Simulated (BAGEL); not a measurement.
# RI-MP2/def2-TZVP (density fitting with qzvpp-jkfit) run of GaH5S (Ga(H2S)H3)

Aim: the energy change on altering one bond length of GaH5S (Ga(H2S)H3) at RI-MP2/def2-TZVP (density fitting with qzvpp-jkfit), from 2 runs. 

Program for the calculation: BAGEL 1.2.2.

6 further runs of the same task are left out: 5 that didn't finish, 1 set aside as unsound or not needed.

**1. The structure to begin with**

GaH5S has 7 atoms, charge 0, and is taken as a singlet. SMILES: `[H][Ga]([H])([H])<-[SH2]`. Geometry: a GFN2-xTB relaxation, a rough one for these elements and not checked as a minimum.

Bond lengths: Ga1–S2 2.519 Å, S2–H3 1.334 Å, S2–H4 1.335 Å, Ga1–H5 1.541 Å, Ga1–H6 1.555 Å, Ga1–H7 1.541 Å. Angles: Ga1–S2–H3 91.9°, Ga1–S2–H4 91.7°, S2–Ga1–H5 99.3°, S2–Ga1–H6 94.5°, S2–Ga1–H7 99.0°, H3–S2–H4 92.6°, H5–Ga1–H6 117.5°, H5–Ga1–H7 119.8°, H6–Ga1–H7 117.5°.

**2. The energy at RI-MP2/def2-TZVP (density fitting with qzvpp-jkfit)**

The input, mp2.json:

```json
{ "bagel" : [

{
  "title" : "molecule",
  "basis" : "def2-tzvp.json",
  "df_basis" : "qzvpp-jkfit",
  "angstrom" : true,
  "geometry" : [
    { "atom" : "Ga", "xyz" : [       0.135150,      -0.228190,      -1.006970 ] },
    { "atom" : "S", "xyz" : [       0.147170,      -0.250200,       1.512210 ] },
    { "atom" : "H", "xyz" : [       0.511150,       1.032540,       1.566350 ] },
    { "atom" : "H", "xyz" : [      -1.151550,       0.052790,       1.561520 ] },
    { "atom" : "H", "xyz" : [       1.654590,      -0.188910,      -1.262680 ] },
    { "atom" : "H", "xyz" : [      -0.645400,       1.112110,      -1.113390 ] },
    { "atom" : "H", "xyz" : [      -0.651100,      -1.530120,      -1.257050 ] }
  ]
},

{ "title" : "hf" },

{ "title" : "mp2", "ncore" : 14 }

]}
```

The basis set def2-TZVP is read from a file made from the Basis Set Exchange's data (not shown).

The run is started by

```sh
$ BAGEL_NUM_THREADS=1 BAGEL mp2.json > mp2.out
```

Output:

```text
* using 1 threads per process

  ===============================================================
  ===============================================================

  *** Geometry ***

  { "atom" : "Ga", "xyz" : [      0.255396,     -0.431217,     -1.902898 ] },
  { "atom" : "S", "xyz" : [      0.278111,     -0.472809,      2.857663 ] },
  { "atom" : "H", "xyz" : [      0.965934,      1.951218,      2.959973 ] },
  { "atom" : "H", "xyz" : [     -2.176114,      0.099759,      2.950845 ] },
  { "atom" : "H", "xyz" : [      3.126722,     -0.356988,     -2.386119 ] },
  { "atom" : "H", "xyz" : [     -1.219629,      2.101583,     -2.104002 ] },
  { "atom" : "H", "xyz" : [     -1.230401,     -2.891508,     -2.375480 ] },

  Number of auxiliary basis functions:      484

  Since a DF basis is specified, we compute 2- and 3-index integrals:
    o Being stored without compression. Storage requirement is 0.051 GB

  Number of basis functions:      115
  Number of electrons      :       52

    * METHOD: MOLECULE                             0.27

  *** RHF ***

  === Nuclear Repulsion ===
   170.0242836985

      * DIIS with orbital gradients will be used.

  === RHF iteration (def2-tzvp.json) ===
      0      -2323.62744923          0.00761873           0.12
      1      -2323.66856426          0.00256828           0.11
      2      -2323.67286001          0.00144610           0.11
      3      -2323.67414190          0.00031907           0.11
      4      -2323.67422018          0.00008804           0.12
      5      -2323.67422865          0.00001443           0.12
      6      -2323.67422892          0.00000330           0.11
      7      -2323.67422894          0.00000111           0.11
      8      -2323.67422894          0.00000029           0.11
      9      -2323.67422894          0.00000008           0.11
     10      -2323.67422894          0.00000003           0.11
     11      -2323.67422894          0.00000001           0.11
     12      -2323.67422894          0.00000000           0.11
    * SCF iteration converged.

    * Permanent dipole moment:
           (    0.206995,    -0.352804,    -1.310554) a.u.

    * METHOD: HF                                   1.79

  *** RHF ***

  === Nuclear Repulsion ===
   170.0242836985

      * DIIS with orbital gradients will be used.

  === RHF iteration (def2-tzvp.json) ===
      0      -2323.67422894          0.00000000           0.11
    * SCF iteration converged.

    * Permanent dipole moment:
           (    0.206995,    -0.352804,    -1.310554) a.u.

  === DF-MP2 calculation ===

    * freezing 14 orbitals
    * 3-index integral transformation done
    * assembly done

      MP2 correlation energy:   -0.4271998073      0.06

      MP2 total energy:       -2324.1014287454

    * METHOD: MP2                                  0.30

  ===============================================================
```

It took 2.5 s on 1 thread of Arm Neoverse V2, shared host; peak memory 0.16 GiB.

**3. The distorted shape**

The input, job.json:

```json
{ "bagel" : [

{
  "title" : "molecule",
  "basis" : "def2-tzvp.json",
  "df_basis" : "qzvpp-jkfit",
  "angstrom" : "true",
  "geometry" : [
    { "atom" : "Ga", "xyz" : [    0.131544,   -0.221587,   -1.762728 ] },
    { "atom" : "S", "xyz" : [    0.147170,   -0.250200,    1.512210 ] },
    { "atom" : "H", "xyz" : [    0.511150,    1.032540,    1.566350 ] },
    { "atom" : "H", "xyz" : [   -1.151550,    0.052790,    1.561520 ] },
    { "atom" : "H", "xyz" : [    1.650984,   -0.182307,   -2.018438 ] },
    { "atom" : "H", "xyz" : [   -0.649006,    1.118713,   -1.869148 ] },
    { "atom" : "H", "xyz" : [   -0.654706,   -1.523517,   -2.012808 ] }
  ]
},
{
  "title" : "hf"
},
{
  "title" : "mp2",
  "ncore" : 14
}

]}
```

The basis set def2-TZVP is read from a file made from the Basis Set Exchange's data (not shown).

The run is started by

```sh
$ BAGEL_NUM_THREADS=1 BAGEL job.json > job.out
```

Output:

```text
* using 1 threads per process

  ===============================================================
  ===============================================================

  *** Geometry ***

  { "atom" : "Ga", "xyz" : [      0.248582,     -0.418739,     -3.331073 ] },
  { "atom" : "S", "xyz" : [      0.278111,     -0.472809,      2.857663 ] },
  { "atom" : "H", "xyz" : [      0.965934,      1.951218,      2.959973 ] },
  { "atom" : "H", "xyz" : [     -2.176114,      0.099759,      2.950845 ] },
  { "atom" : "H", "xyz" : [      3.119908,     -0.344510,     -3.814295 ] },
  { "atom" : "H", "xyz" : [     -1.226444,      2.114061,     -3.532178 ] },
  { "atom" : "H", "xyz" : [     -1.237215,     -2.879030,     -3.803656 ] },

  Number of auxiliary basis functions:      484

  Since a DF basis is specified, we compute 2- and 3-index integrals:
    o Being stored without compression. Storage requirement is 0.051 GB

  Number of basis functions:      115
  Number of electrons      :       52

    * METHOD: MOLECULE                             0.27

  *** RHF ***

  === Nuclear Repulsion ===
   142.1919514956

      * DIIS with orbital gradients will be used.

  === RHF iteration (def2-tzvp.json) ===
      0      -2323.62752323          0.00734243           0.12
      1      -2323.66778022          0.00262100           0.12
      2      -2323.67233571          0.00137683           0.12
      3      -2323.67358351          0.00035073           0.12
      4      -2323.67367274          0.00008585           0.12
      5      -2323.67368135          0.00001235           0.12
      6      -2323.67368157          0.00000258           0.12
      7      -2323.67368158          0.00000085           0.12
      8      -2323.67368158          0.00000023           0.12
      9      -2323.67368158          0.00000006           0.12
     10      -2323.67368158          0.00000002           0.12
     11      -2323.67368158          0.00000001           0.12
    * SCF iteration converged.

    * Permanent dipole moment:
           (    0.203055,    -0.345849,    -0.832871) a.u.

    * METHOD: HF                                   1.73

  *** RHF ***

  === Nuclear Repulsion ===
   142.1919514956

      * DIIS with orbital gradients will be used.

  === RHF iteration (def2-tzvp.json) ===
      0      -2323.67368158          0.00000000           0.12
    * SCF iteration converged.

    * Permanent dipole moment:
           (    0.203056,    -0.345849,    -0.832871) a.u.

  === DF-MP2 calculation ===

    * freezing 14 orbitals
    * 3-index integral transformation done
    * assembly done

      MP2 correlation energy:   -0.4187463491      0.07

      MP2 total energy:       -2324.0924279285

    * METHOD: MP2                                  0.32

  ===============================================================
```

It took 2.5 s on 1 thread of Arm Neoverse V2, shared host; peak memory 0.16 GiB.

**4. What came out**

Level: RI-MP2/def2-TZVP (density fitting with qzvpp-jkfit), 14 core orbitals frozen.

| quantity | value |
| --- | --- |
| first shape: total energy | -2324.10143 Eh |
| first shape: correlation energy (14 core orbitals frozen) | -427.2 mEh |
| distorted shape: total energy | -2324.09243 Eh |
| distorted shape: correlation energy (14 core orbitals frozen) | -418.7 mEh |
| energy change with the Ga1–S2 bond stretched from 2.519 to 3.275 Å | 0.245 eV |

With the Ga1–S2 bond stretched from 2.519 to 3.275 Å the energy rises by 0.24 eV (5.6 kcal/mol). The first shape isn't relaxed at this level, so the change isn't measured from a minimum.
